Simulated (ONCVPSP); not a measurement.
**An ONCV potential for copper, from input to tests**

Do these settings give a usable potential? It is generated, then checked for transferability, scattering, ghosts and hardness.

Program: ONCVPSP 4.0.1.1 (patched build). Reference atom: PBE, scalar-relativistic, spherical and spin-unpolarised. All values are calculated.

### Step 1. The design

The settings as typed:

```json
{"element": "copper (Cu, Z = 29)", "type": "optimised norm-conserving Vanderbilt (ONCV)", "frozen core": "[Ne]", "valence charge": "19", "reference configuration": "3s2 3p6 3d9 (charge +2)", "partial waves": "3s: rc 1.05 bohr, ncon 4, nbas 8, qcut 13.2 1/bohr, 1 projector; 3p: rc 1.15 bohr, ncon 5, nbas 9, qcut 14.3 1/bohr, 2 projectors, debl 3.7 Ha; 3d: rc 1.20 bohr, ncon 4, nbas 8, qcut 10.3 1/bohr, 2 projectors, debl 0.3 Ha", "local potential": "polynomial inside 0.75 bohr (lpopt 5, dvloc0 0 Ha)", "core correction": "polynomial model core, fcfact 0.75"}
```

### Step 2. Generation

File Cu.dat:

```
# ATOM AND REFERENCE CONFIGURATION
# atsym  z   nc   nv     iexc    psfile
  Cu 29.00    3    3        4      upf
#
#   n    l    f
    1    0    2.00
    2    0    2.00
    2    1    6.00
    3    0    2.00
    3    1    6.00
    3    2    9.00
#
# PSEUDOPOTENTIAL AND OPTIMIZATION
# lmax
    2
#
#   l,   rc,      ep,       ncon, nbas, qcut
    0    1.05    0.00    4    8   13.20
    1    1.15    0.00    5    9   14.30
    2    1.20    0.00    4    8   10.30
#
# LOCAL POTENTIAL
# lloc, lpopt,  rc(5),   dvloc0
    4    5    0.75    0.00
#
# VANDERBILT-KLEINMAN-BYLANDER PROJECTORs
# l, nproj, debl
    0    1    2.50
    1    2    3.70
    2    2    0.30
#
# MODEL CORE CHARGE
# icmod, fcfact, rcfact
    1    0.75    0.00
#
# LOG DERIVATIVE ANALYSIS
# epsh1, epsh2, depsh
   -7.00    5.00    0.04
#
# OUTPUT GRID
# rlmax, drl
    6.00    0.01
#
# TEST CONFIGURATIONS
# ncnf
    4
# nvcnf
#   n    l    f
    4
    3    0    2.00
    3    1    6.00
    3    2   10.00
    4    0    1.00
#
    3
    3    0    2.00
    3    1    6.00
    3    2   10.00
#
    3
    3    0    2.00
    3    1    6.00
    3    2    8.00
#
    4
    3    0    2.00
    3    1    6.00
    3    2    9.00
    4    0    1.00
#
```

Started as:

```console
oncvpsp.x < Cu.dat > Cu.out
```

The output, Cu.out (without the consistency checks and plot data):

```text
ONCVPSP  (Optimized Norm-Conservinng Vanderbilt PSeudopotential)
scalar-relativistic version 4.0.1.1, modified

#   n    l    f        energy (Ha)
    1    0    2.00    -3.2621756E+02
    2    0    2.00    -3.9990945E+01
    2    1    6.00    -3.4643423E+01
    3    0    2.00    -5.1554172E+00
    3    1    6.00    -3.5874390E+00
    3    2    9.00    -1.0888125E+00

Reference configufation results
  iterations    24
  all-electron total energy (Ha)   -1.65376575D+03

Begin loop to  construct optimized pseudo wave functions
and semi-local pseudopoentials for all angular momenta

Calculating optimized projector #   1

 for l=   0

    Fraction of norm inside rc  0.893806
    Optimizing pswf for qcut=  13.22 a_B^-1,  ecut=  87.36 Ha
    Residual kinetic energy error=  2.27D-07 Ha

    Energy error per electron        Cutoff
         Ha          eV             Ha
         0.01000     0.27211       45.21
         0.00100     0.02721       57.77
         0.00010     0.00272       67.83
         0.00001     0.00027       76.02

   Wellstate for l =  1  n =  5
     eigenvalue =   0.1126
     asymptotic potential =   0.6126
     half-point radius =  4.6575

Calculating optimized projector #   1

 for l=   1

    Fraction of norm inside rc  0.900100
    Optimizing pswf for qcut=  14.30 a_B^-1,  ecut= 102.30 Ha
    Residual kinetic energy error=  7.97D-08 Ha

    Energy error per electron        Cutoff
         Ha          eV             Ha
         0.01000     0.27211       35.44
         0.00100     0.02721       44.24
         0.00010     0.00272       51.41
         0.00001     0.00027       75.06

Calculating optimized projector #   2

 for l=   1

    Fraction of norm inside rc  0.022848
    Optimizing pswf for qcut=  14.30 a_B^-1,  ecut= 102.30 Ha
    Residual kinetic energy error=  8.19D-09 Ha

    Energy error per electron        Cutoff
         Ha          eV             Ha
         0.01000     0.27211       23.83
         0.00100     0.02721       34.68
         0.00010     0.00272       43.71
         0.00001     0.00027       51.22

WARNING wellstate: negative energy specified for n= 4 l=  2
WARNING scattering state with energy  0.25000000
WARNING will be used for the first projector

   Wellstate for l =  2  n =  4
     eigenvalue =   0.2500
     asymptotic potential =   0.7500
     half-point radius =  2.5069

Calculating optimized projector #   1

 for l=   2

    Fraction of norm inside rc  0.767482
    Optimizing pswf for qcut=  10.30 a_B^-1,  ecut=  53.01 Ha
    Residual kinetic energy error=  1.86D-03 Ha

    Energy error per electron        Cutoff
         Ha          eV             Ha
         0.01000     0.27211       46.41
         0.00100     0.02721       69.54
         0.00010     0.00272      162.21
         0.00001     0.00027      219.40

Calculating optimized projector #   2

 for l=   2

    Fraction of norm inside rc  0.075842
    Optimizing pswf for qcut=  10.30 a_B^-1,  ecut=  53.01 Ha
    Residual kinetic energy error=  7.87D-04 Ha

    Energy error per electron        Cutoff
         Ha          eV             Ha
         0.01000     0.27211       42.67
         0.00100     0.02721       52.31
         0.00010     0.00272       82.10
         0.00001     0.00027      168.39

Construct Vanderbilt / Kleinmman-Bylander projectors

B matrix Hermiticity error, ll=   1
   1   2   -3.3310E-04

  Orthonormal projector coefficients  8.6879E+00  1.3022E+00

B matrix Hermiticity error, ll=   2
   1   2    1.5881E-04

  Orthonormal projector coefficients -9.0165E+00 -4.6185E+00

Model core correction analysis
  based on d2Exc/dn_idn_j

d2excae - all-electron derivatives

   -4.341398D-02   -4.008117D-02   -2.927609D-02
   -4.014454D-02   -3.828938D-02   -2.832250D-02
   -2.955927D-02   -2.857659D-02   -2.437132D-02

d2excps - pseudofunction derivatives with no core correction

   -4.521623D-02   -4.203684D-02   -3.094994D-02
   -4.210027D-02   -3.981186D-02   -3.011320D-02
   -3.123300D-02   -3.036708D-02   -2.569770D-02

rms 2nd derivative error    1.731746E-03

Polynomial model core charge

d2excps - pseudofunction derivatives with core correction

   -4.028382D-02   -3.859064D-02   -3.047085D-02
   -3.865389D-02   -3.721417D-02   -2.967884D-02
   -3.075377D-02   -2.993266D-02   -2.568890D-02

rms 2nd derivative error    1.621609E-03

Pseudoatom total energy -191.945145

Diagnostic tests using Vanderbilt-Kleinman-Bylander pseudopotentials
  1 or more projectors used as specified by nproj input data

   l    rcore       rmatch      e in        delta e   norm test  slope test

   0   1.0520890   1.0840327  -5.1554172  -0.0000072   0.9999955   0.9999951

   1   1.1508592   1.1858018  -3.5874390   0.0000087   1.0001952   1.0002118
   1   1.1508592   1.1858018   0.1125611   0.0000871   1.0003885   1.0003885

   2   1.2000741   1.2365110  -1.0888125  -0.0000083   1.0001454   1.0001576
   2   1.2000741   1.2365110   0.2500000   0.0000003   1.0003060   1.0003060

 Testing for bound ghosts
   n   l    E NL Schr. Eq   E Basis Diag.   E Cutoff

   1   0       -5.155424       -5.155410    171.12

   2   1       -3.587430       -3.587403    299.16

   3   2       -1.088821       -1.085778    239.29

 Testing for highly-localized positive-energy ghosts
       l    <radius>/rc     E Basis Diag.   E Cutoff

Test configuration 0

   n   l     f        eae           eps        diff
   1   0  2.0000 -326.21755518
   2   0  2.0000  -39.99094519
   2   1  6.0000  -34.64342349
   3   0  2.0000   -5.15541721   -5.15542436   -7.15D-06
   3   1  6.0000   -3.58743895   -3.58743022    8.73D-06
   3   2  9.0000   -1.08881248   -1.08882082   -8.34D-06

    Total energies and differences
      AE_ref= -1.65376575D+03  AE_tst= -1.65376575D+03  dif=  0.00D+00
      PS_ref= -1.91945145D+02  PS_tst= -1.91945145D+02  dif=  8.53D-14
      PSP excitation error= -8.53D-14

Test configuration 1

   n   l     f        eae           eps        diff
   1   0  2.0000 -325.27451999
   2   0  2.0000  -39.04522397
   2   1  6.0000  -33.69828223
   3   0  2.0000   -4.21529237   -4.21083822    4.45D-03
   3   1  6.0000   -2.65123870   -2.64676921    4.47D-03
   3   2 10.0000   -0.18516466   -0.18136389    3.80D-03
   4   0  1.0000   -0.16941097   -0.17390734   -4.50D-03

    Total energies and differences
      AE_ref= -1.65376575D+03  AE_tst= -1.65484922D+03  dif= -1.08D+00
      PS_ref= -1.91945145D+02  PS_tst= -1.93035430D+02  dif= -1.09D+00
      PSP excitation error=  6.82D-03

Test configuration 2

   n   l     f        eae           eps        diff
   1   0  2.0000 -325.59186900
   2   0  2.0000  -39.35290449
   2   1  6.0000  -34.00678728
   3   0  2.0000   -4.53200588   -4.53164249    3.63D-04
   3   1  6.0000   -2.96913099   -2.96850943    6.22D-04
   3   2 10.0000   -0.50194273   -0.50215176   -2.09D-04

    Total energies and differences
      AE_ref= -1.65376575D+03  AE_tst= -1.65454971D+03  dif= -7.84D-01
      PS_ref= -1.91945145D+02  PS_tst= -1.92729401D+02  dif= -7.84D-01
      PSP excitation error=  3.01D-04

Test configuration 3

   n   l     f        eae           eps        diff
   1   0  2.0000 -326.98917842
   2   0  2.0000  -40.78273461
   2   1  6.0000  -35.43330306
   3   0  2.0000   -5.90521701   -5.90470028    5.17D-04
   3   1  6.0000   -4.32924979   -4.32894379    3.06D-04
   3   2  8.0000   -1.79749025   -1.79387955    3.61D-03

    Total energies and differences
      AE_ref= -1.65376575D+03  AE_tst= -1.65233181D+03  dif=  1.43D+00
      PS_ref= -1.91945145D+02  PS_tst= -1.90512465D+02  dif=  1.43D+00
      PSP excitation error=  1.27D-03

Test configuration 4

   n   l     f        eae           eps        diff
   1   0  2.0000 -325.81263456
   2   0  2.0000  -39.59730067
   2   1  6.0000  -34.24885343
   3   0  2.0000   -4.75494132   -4.74786752    7.07D-03
   3   1  6.0000   -3.18662909   -3.17995558    6.67D-03
   3   2  9.0000   -0.69298089   -0.68669337    6.29D-03
   4   0  1.0000   -0.49961358   -0.50843925   -8.83D-03

    Total energies and differences
      AE_ref= -1.65376575D+03  AE_tst= -1.65442365D+03  dif= -6.58D-01
      PS_ref= -1.91945145D+02  PS_tst= -1.92614775D+02  dif= -6.70D-01
      PSP excitation error=  1.17D-02
```

Wall time 2.8 s (1 thread of AMD EPYC 9R45, shared host).

The projector energies used in the d channel were -1.089, 0.250 Ha; the program set a typed value aside.

Partial waves on a coarse radial grid (AE all-electron, PS pseudo):

```csv
r (bohr),3s AE,3s PS,3p AE,3p PS
0.060,0.1028,0.1072,-0.4123,0.0326
0.120,-0.5704,0.2252,-0.6560,0.1263
0.180,-0.6823,0.3612,-0.5030,0.2698
0.240,-0.3712,0.5162,-0.1381,0.4464
0.300,0.0963,0.6841,0.2723,0.6367
0.360,0.5466,0.8532,0.6348,0.8207
0.420,0.9018,1.0086,0.9122,0.9812
0.480,1.1420,1.1356,1.0990,1.1056
0.540,1.2760,1.2233,1.2051,1.1874
0.600,1.3248,1.2664,1.2468,1.2258
0.660,1.3099,1.2646,1.2395,1.2241
0.720,1.2524,1.2243,1.1984,1.1899
0.780,1.1683,1.1541,1.1351,1.1316
0.840,1.0700,1.0644,1.0587,1.0577
0.900,0.9662,0.9646,0.9758,0.9756
0.960,0.8627,0.8625,0.8909,0.8908
1.020,0.7635,0.7635,0.8074,0.8072
1.080,0.6708,0.6708,0.7272,0.7271
1.140,0.5858,0.5858,0.6517,0.6516
1.200,0.5091,0.5091,0.5817,0.5816
1.260,0.4406,0.4406,0.5173,0.5172
1.320,0.3799,0.3799,0.4587,0.4586
1.380,0.3265,0.3265,0.4057,0.4056
1.440,0.2799,0.2799,0.3580,0.3580
1.500,0.2394,0.2394,0.3153,0.3152
1.560,0.2043,0.2043,0.2772,0.2772
```

Densities times 4π (e/bohr³); a dash where the program caps the true core:

```csv
r (bohr),pseudo valence,true core,model core
0.060,8.177,–,851.9
0.180,23.66,–,607.9
0.300,48.92,185.7,178.1
0.420,69.33,23.21,23.21
0.540,71.07,2.672,2.672
0.660,55.83,0.2962,0.2962
0.780,35.61,0.03276,0.03276
0.900,19.84,0.003624,0.003624
1.020,10.76,0.0004054,0.0004054
1.140,6.151,4.621e-05,4.621e-05
1.260,3.651,5.343e-06,5.343e-06
1.380,2.212,5.824e-07,5.824e-07
1.500,1.37,1e-07,1e-07
```

### Step 3. The configuration tests of the same run

Energies count from the reference configuration 3s2 3p6 3d9; the error is all-electron less pseudo.

| valence configuration | charge | ΔE all-electron (eV) | error AE − PS (meV) |
| --- | --- | --- | --- |
| 3s2 3p6 3d10 4s1 | 0 | -29.483 | +186 |
| 3s2 3p6 3d10 | +1 | -21.333 | +8.2 |
| 3s2 3p6 3d8 | +3 | 39.020 | +35 |
| 3s2 3p6 3d9 4s1 | +1 | -17.903 | +318 |

### Step 4. Logarithmic derivatives

Taken from the files of the generation run. The phase is arctan(r·R′/R) of the radial function R, unwrapped, with energies in Ha. A pole is an energy at which the radial function vanishes at the test radius. The pseudo phase is shifted by a multiple of π to meet the all-electron one at the reference energy. Levels narrower than the energy grid can be missing from the poles. The last column is the largest difference on the grid between −0.5 and +0.5 Ha.

```tsv
channel	radius (bohr)	reference (Ha)	poles AE	poles PS	window around the reference with phases within 0.05 rad (Ha)	largest difference near zero (rad)
s	1.06	-5.16	-3.62	-3.65	below 0.0	0.070
p	1.16	-3.59	-2.53	-2.53	the whole range	0.000
d	1.21	-1.09	-0.03	-0.03	the whole range	0.000
```

Phases (rad) along the scan:

```csv
E (Ha),s AE,s PS,d AE,d PS
-6.96,0.219,0.206,1.264,1.263
-6.32,-0.510,-0.518,1.239,1.239
-5.68,-1.048,-1.049,1.209,1.208
-5.04,-1.315,-1.315,1.168,1.168
-4.40,-1.461,-1.462,1.111,1.111
-3.76,-1.554,-1.557,1.024,1.024
-3.12,-1.623,-1.627,0.873,0.873
-2.48,-1.678,-1.686,0.549,0.549
-1.84,-1.728,-1.741,-0.222,-0.222
-1.20,-1.776,-1.797,-1.045,-1.045
-0.56,-1.827,-1.860,-1.412,-1.412
0.08,-1.883,-1.937,-1.598,-1.598
0.72,-1.950,-2.042,-1.728,-1.728
1.36,-2.034,-2.201,-1.849,-1.849
2.00,-2.149,-2.471,-1.994,-1.994
2.64,-2.312,-2.946,-2.209,-2.210
3.28,-2.556,-3.559,-2.585,-2.588
3.92,-2.909,-4.006,-3.198,-3.203
4.56,-3.333,-4.259,-3.779,-3.784
```

### Step 5. Plane-wave cutoff and ghosts

Read off the output, the cutoffs (Ha) at which the residual kinetic energy of the hardest occupied pseudo-wave falls to 1 and 0.1 mHa per electron: 70 Ha and 162 Ha.

The program's own ghost test: no bound ghost flagged; no localised positive-energy state flagged.

Cutoff (Ha) at which the first wave of each channel reaches a given error (Ha per electron):

```csv
error,s,p,d
1.0e-02,45.2,35.4,46.4
3.2e-03,52.0,40.1,51.1
1.0e-03,57.8,44.2,69.5
3.2e-04,63.3,48.0,143.2
1.0e-04,67.8,51.4,162.2
3.2e-05,72.5,56.5,176.1
1.0e-05,76.0,75.1,219.4
```

### Step 6. Summary of results

| quantity | value |
| --- | --- |
| cutoffs for 1 and 0.1 mHa per electron, occupied waves | 70 Ha and 162 Ha |
| bound ghosts | none found |
| GHOST(+) flags | none at low energy |
| largest test error (AE − PS) | +318 meV, for 3s2 3p6 3d9 4s1 |
| largest phase difference near zero energy, channels read | 0.070 rad |
| rms error of d²Exc/dn², without and with the model core | 1.73 and 1.62 mHa |
| projector energies reset by the program | d: -1.089, 0.250 Ha |

**Reading.** By total energies transferability is poor: the largest error is 318 meV on 17.9 eV, for 3s2 3p6 3d9 4s1. It counts as very hard, with 70 Ha needed at the looser tolerance. At the looser tolerance the 3d wave is the slowest; 3s needs 58 Ha. No bound ghost shows below the valence levels. Near zero energy the largest phase difference among the channels read is 0.07 rad, in the s channel (at the energies tabulated). These are tests on the free atom; a crystal test is still owed.
